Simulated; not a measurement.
# A two-dimensional sheet of SiGe of the honeycomb type: a line through a two-coordinate scan, part 2 of 2

How does the energy of a two-dimensional sheet of SiGe of the honeycomb type (2 atoms in the cell) vary with lattice constant a of the sheet (both vectors scaled alike), at buckling: height of Si1 above Ge2 = 0.571 Å?

DFT LDA, scalar-relativistic, plane waves, PAW. The steps go on from the part before.

### Step 9. The run at (3.980 Å, 0.571 Å)

Input file input.yaml:

```yaml
crystal:
  lattice:
    - [3.98, 0.0, 0.0]
    - [-1.99, 3.4467811071, 0.0]
    - [0.0, 0.0, 28.0]
  atoms:
    - { symbol: Si, position: [0.3333333333, 0.6666666667, 0.5101964286] }
    - { symbol: Ge, position: [0.6666666667, 0.3333333333, 0.4898035714] }
  periodic: [true, true, false]
basis:
  ecutwfc: 420
kpoints:
  mp_grid: { grid: [12, 12, 1] }
hamiltonian:
  xc: lda
  pseudopotentials: { kind: paw, paw: { folder: soft_1 } }
scf:
  occupations: { method: gaussian, width: 0.1 }
output:
  forces: true
  stress: true
  eigenvalues: true
  write_density: true
  write_potential: true
  elf: true
  volumetric_format: npy
```

On the command line:

```sh
> dft run input.yaml --threads 1 --pin off --max-ram 3072MiB --backend cpu --events-out ev --progress --plain --runs-dir out
```

What it wrote:

```text
[... 34 lines left out ...]
SCF 1 converged in 7 iterations: F = -4822.923720 eV  dr2 = 1.56e-8
WARN: The output density's exchange-correlation potential varies sharply where the density is thin. Do not read a vacuum level from v_tot or v_xc, or from such a field of the output density. On a cell that repeats whose density bears no net charge and no dipole along the vacuum's axis use v_es (v_loc + v_h of the components); under efield.dipole_correction with no amplitude use v_es + v_field, which holds any external_charges[].barrier, or the levels of the report's work_function block, which leave it out; under a non-zero efield.amplitude the vacuum is tilted and has no level; on a cell that repeats and bears such a dipole with no correction it is tilted too, and efield.dipole_correction with no amplitude gives each side of its ramp a level where efield: is served; in a cell that repeats whose density bears a net charge (total_charge, or a fill off its count) it is curved and has none; of a slab under crystal.periodic whose density bears no net charge use v_es, which has a level on each side, short of where the two are joined; of another it falls or rises all the way out and has none; of a slab beside external_charges read slab_vacuum_level instead, which it has where they leave it neutral. The grid or the basis barely resolves most such structure, and the values can differ between equally converged runs; as a rule a tighter scf.convergence.dr2_threshold does not remove it. Where the density itself ripples (under the LDA too) a higher basis.ecutwfc lessens it. The files hold the spikes' plane waves up to the density's cutoff. Files: v_tot_of_output_density and the like, and their columns of v_z.tsv (output.write_potential); v_xc_of_output_density and the like, and their columns of v_comp_z.tsv (output.write_potential_components). Measured: with its Gaussian average of σ = 0.25 Å subtracted twice, the exchange-correlation potential is over 0.1 eV at 4 of the grid points where the equally averaged density (valence and model cores) is under 1e-3 e/Å³, and 0.117 eV at the most among them, at an averaged density of 1.9e-6 e/Å³. The input density's (outcome.potential() and, of a run that writes arrays, v_tot and v_xc) is over 0.1 eV, so measured, at 8 points of its own thin density, 0.121 eV at the most. See output.write_potential in the manual, Limitations
SCF converged after 7 iterations
Free energy (F): -4822.923720 eV
Harris-Foulkes:  -4822.923720 eV  (|F-HF|=7.50e-8)
Internal energy: -4822.922190 eV  (E = F + TS)
E sigma→0 (E₀):  -4822.922955 eV
Entropy (-TS):   -0.001531 eV (-0.765 meV/atom)
Fermi energy:    -4.760324 eV
--- Per-component energies (eV) ---
  E_band       = -370.623593
  E_kinetic    = 130.242762
  E_local      = -15980.423219  (includes V_loc(G=0)·N_el)
  E_nonlocal   = 243.638366
  E_hartree    = 7820.764429
  E_xc         = -125.115450
  E_vxc        = -110.602743  (∫ρ·V_xc dr)
  E_paw        = -2417.991198  (= ΣΔE_a)
  E_vpaw       = -295.007160  (= ΣTr[D̂ρ^β])
  E_aug_tail   = 0.000054  (compensation charges beyond the density's cutoff)
  E_ewald      = 5503.969409
  E_core_change = 1.992657  (= ΣΔE_core)
  E_smearing   = -0.001531  (= −TS)
  E_closure    = -0.000000  (closes the sum)
  Σ components = -4822.923720   (vs F -4822.923720, Δ=0.00e0)
--- Forces (eV/Å), atoms counted from 1 ---
  atom   1  Si    -0.00000000    -0.00000000    -0.20380119
  atom   2  Ge     0.00000000     0.00000000     0.20394563
  max |Σ_I F_I| component: 1.44e-4 eV/Å
--- 2D stress c σ (N/m, compression-positive) ---
       -2.258010       0.000000       0.000000
       -0.000000      -2.258010      -0.000000
        0.000000       0.000000       0.000000
  P = ½ c Tr σ = -2.2580 N/m
--- Band table (eV; the first three rows and the last of 19) ---
  k-point 0: bands = ["-29.3463", "-29.3200", "-29.3200", "-29.2880", "-29.2880", "-15.9435", "-7.9809", "-5.6588", "-5.6588", "-4.0304", "-2.3076", "-1.3968", "-1.3968"]
  k-point 1: bands = ["-29.3459", "-29.3203", "-29.3200", "-29.2881", "-29.2876", "-15.8675", "-7.9875", "-6.4169", "-5.8078", "-3.3284", "-2.2664", "-1.4367", "-1.1065"]
  k-point 2: bands = ["-29.3450", "-29.3208", "-29.3200", "-29.2883", "-29.2862", "-15.6414", "-8.3702", "-7.1322", "-6.1509", "-2.8947", "-2.2055", "-0.9240", "-0.3525"]
  k-point 18: bands = ["-29.3401", "-29.3228", "-29.3209", "-29.2860", "-29.2829", "-13.3092", "-12.3379", "-8.8553", "-4.7757", "-4.7450", "-0.5979", "0.9807", "1.5027"]
```

Run time: 15 s. Hardware: 1 thread of Arm Neoverse V2, shared host; peak memory 0.44 GiB.

From the log: work function 4.78 eV (top face), 4.74 eV (bottom face); gap on the mesh 0.03 eV, too small against the smearing to count.

Density in a lattice plane of the grid's cell (edges 3.98 and 28.00 Å, at 0.333 of the third edge), which holds Ge.

Ten even steps from '0' (0.00 e/Å³) to '9' (19.05 e/Å³):
```
000000
000000
000000
000000
000000
000000
000000
000000
000000
000090
000000
000000
000000
000000
000000
000000
000000
000000
000000
000000
```
Columns run along the first of these edges and rows up along the second, over one cell in 6 and 20 even steps from the bottom left corner. Atoms in the plane (fractional): Ge at (0.67, 0.49).

ELF in the same plane.

Values, 12 rows by 6 columns:
```
0.00 0.00 0.00 0.00 0.00 0.00
0.00 0.00 0.00 0.00 0.00 0.00
0.00 0.00 0.00 0.00 0.00 0.00
0.00 0.00 0.00 0.00 0.00 0.00
0.10 0.13 0.10 0.07 0.06 0.07
0.68 0.48 0.67 0.41 0.14 0.40
0.09 0.02 0.09 0.32 0.44 0.32
0.00 0.00 0.00 0.00 0.00 0.00
0.00 0.00 0.00 0.00 0.00 0.00
0.00 0.00 0.00 0.00 0.00 0.00
0.00 0.00 0.00 0.00 0.00 0.00
0.00 0.00 0.00 0.00 0.00 0.00
```
Columns run along the first of these edges and rows up along the second, over one cell in 6 and 12 even steps from the bottom left corner. Atoms in the plane (fractional): Ge at (0.67, 0.49).

Both are smooth fields of the valence electrons: close to the nuclei they are not physical.

The highest ELF values outside the cores: 0.90 on the Si–Ge line, 1.0 Å from Si; 0.87 beside Si, off the lines to its neighbours, 1.1 Å from Si; 0.69 beside Ge, off the lines to its neighbours, 1.3 Å from Ge.

### Step 10. Point (4.030 Å, 0.571 Å)

input.yaml, as its differences from that of step 9:

```diff
@@ -2,4 +2,4 @@
   lattice:
-    - [3.98, 0.0, 0.0]
-    - [-1.99, 3.4467811071, 0.0]
+    - [4.03, 0.0, 0.0]
+    - [-2.015, 3.4900823773, 0.0]
     - [0.0, 0.0, 28.0]
@@ -22,5 +22 @@
   eigenvalues: true
-  write_density: true
-  write_potential: true
-  elf: true
-  volumetric_format: npy
```

On the command line:

```sh
> dft run input.yaml --threads 1 --pin off --max-ram 3072MiB --backend cpu --events-out ev --progress --plain --runs-dir out
```

What it wrote, cut to the lines that bear on the results:

```text
[...]
SCF converged after 7 iterations
Free energy (F): -4822.866100 eV
[...]
E sigma→0 (E₀):  -4822.865329 eV
Entropy (-TS):   -0.001542 eV (-0.771 meV/atom)
Fermi energy:    -4.771781 eV
[...]
--- Forces (eV/Å), atoms counted from 1 ---
  atom   1  Si     0.00000000    -0.00000000    -0.23530650
  atom   2  Ge     0.00000000     0.00000000     0.23542436
[...]
--- 2D stress c σ (N/m, compression-positive) ---
       -3.040553      -0.000000       0.000000
        0.000000      -3.040553       0.000000
        0.000000       0.000000       0.000000
  P = ½ c Tr σ = -3.0406 N/m
--- Band table (eV; the first three rows and the last of 19) ---
  k-point 0: bands = ["-29.3866", "-29.3607", "-29.3607", "-29.3281", "-29.3281", "-15.8079", "-7.9407", "-5.7112", "-5.7112", "-4.3250", "-2.2991", "-1.4916", "-1.4916"]
[...]
```

It took 9.6 s on 1 thread of Arm Neoverse V2, shared host; peak memory 0.43 GiB.

This gives work function 4.80 eV (top face), 4.75 eV (bottom face); gap on the mesh 0.03 eV, too small against the smearing to count.

### Step 11. Changed: xc_grid 3, ecutwfc left out

input.yaml, as its differences from that of step 10:

```diff
@@ -10,3 +10,3 @@
 basis:
-  ecutwfc: 420
+  xc_grid: 3
 kpoints:
@@ -20,3 +20,3 @@
   forces: true
+  eigenvalues: true
   stress: true
-  eigenvalues: true
```

On the command line:

```sh
> dft run input.yaml --threads 1 --pin off --max-ram 3072MiB --backend cpu --events-out ev --progress --plain --runs-dir out
```

What it wrote, cut to the lines that bear on the results:

```text
Warning: <dir> the record states the generating functional pbe (its physics header spells it `PBE`), which answers neither for hamiltonian.xc's functional nor for the lda family's — results may be inconsistent (PPs are generated against a specific XC)
[...]
Warning: RAYON_NUM_THREADS=1 ignored (pool sized by the plan → 1); use --threads N
[...]
[... 4 set-up lines as earlier in the session ...]
[...]
Crystal: 2 atoms, lattice volume = 393.821 Å³
Basis set: ecut = 420 eV, 7713 PW (Γ), exchange–correlation on 81×81×576 points (27 copies of the dense FFT grid, shifted against one another)
Bands: 13, of which v1, the nominal top of the filled ones, is band 9 counted from 1 (8 counted from 0)
[... 1 set-up line as earlier in the session ...]
Space group: P3m1 (ITA 156), of the structure as read, at distance tolerance 7.3e-5 Å
k-points: 19 of 144 (time reversal used)
[...]
SCF iter   1: F=—  HF=-4823.080949 eV  |F-HF|=—  |Δ(HF+E_count)|=         —  Δρ=1.17e-2  dr2=6.14e-1  ethr=3.10e-3  ⟨swp⟩=10.4  Hψ=2224  notcnv=0
[...]
SCF iter   7: F=-4822.866098 eV  HF=-4822.866098 eV  |F-HF|=1.11e-7  |Δ(HF+E_count)|=   2.70e-7  Δρ=2.15e-6  dr2=1.45e-8  ethr=5.56e-10  ⟨swp⟩=13.2  Hψ=1699  notcnv=0
[...]
SCF converged after 7 iterations
Free energy (F): -4822.866098 eV
[...]
E sigma→0 (E₀):  -4822.865328 eV
Entropy (-TS):   -0.001542 eV (-0.771 meV/atom)
Fermi energy:    -4.771783 eV
[...]
--- Forces (eV/Å), atoms counted from 1 ---
  atom   1  Si    -0.00000000     0.00000000    -0.23527612
  atom   2  Ge     0.00000000     0.00000000     0.23529491
[...]
--- 2D stress c σ (N/m, compression-positive) ---
       -3.040551      -0.000000       0.000000
       -0.000000      -3.040551      -0.000000
        0.000000       0.000000       0.000000
  P = ½ c Tr σ = -3.0406 N/m
--- Band table (eV; the first three rows and the last of 19) ---
  k-point 0: bands = ["-29.3866", "-29.3607", "-29.3607", "-29.3281", "-29.3281", "-15.8079", "-7.9407", "-5.7112", "-5.7112", "-4.3250", "-2.2992", "-1.4916", "-1.4916"]
[...]
```

It took 10 s on 1 thread of Arm Neoverse V2, shared host; peak memory 0.46 GiB.

```tsv
run	ending	energy change	gap (eV)	force (eV/Å)	cycles	time
step 10	converged	0	0.03	0.24	7	9.6 s
variant	converged	0.0 meV/atom	0.03	0.24	7	10 s
```

Changing the numerical grids leaves the energy as it was (0.0 meV/atom).

### Step 12. The line in numbers

What follows sums up all 2 parts.

| lattice constant a of the sheet (both vectors scaled alike) (Å) | step | energy (meV/atom) | slope (meV/atom per Å) | band gap on the k-mesh (eV) |
| --- | --- | --- | --- | --- |
| 3.681 | 3 | 108 | −1239 | 0.075 |
| 3.731 | 4 | 56 | −856 | 0.066 |
| 3.781 | 5 | 22 | −515 | 0.058 |
| 3.831 | 6 | 3.9 | −213 | 0.050 |
| 3.881 | 7 | 0 | 53 | 0.043 |
| 3.931 | 8 | 9 | 286 | 0.036 |
| 3.980 | 9 | 28 | 486 | 0.031 |
| 4.030 | 10 | 56 | 662 | 0.026 |

Energies count from the lowest point of the line. Slopes come from the forces (and the stress, where the cell changes), not from differences of energies.

```tsv
run	outcome
step 11, run with xc_grid 3, ecutwfc left out (against step 10)	0.0 meV/atom
```

What this shows: Along the line the energy is lowest at 3.881 Å. A fit to energies and slopes at the lowest point and its two neighbours puts the minimum at 3.8705 Å, with a curvature of about 5100 meV/atom per Å². The highest point computed, at 3.681 Å, lies 108 meV/atom above the lowest. This is one cut through a surface in two coordinates; it holds the lowest point sampled, which need not be a minimum. 
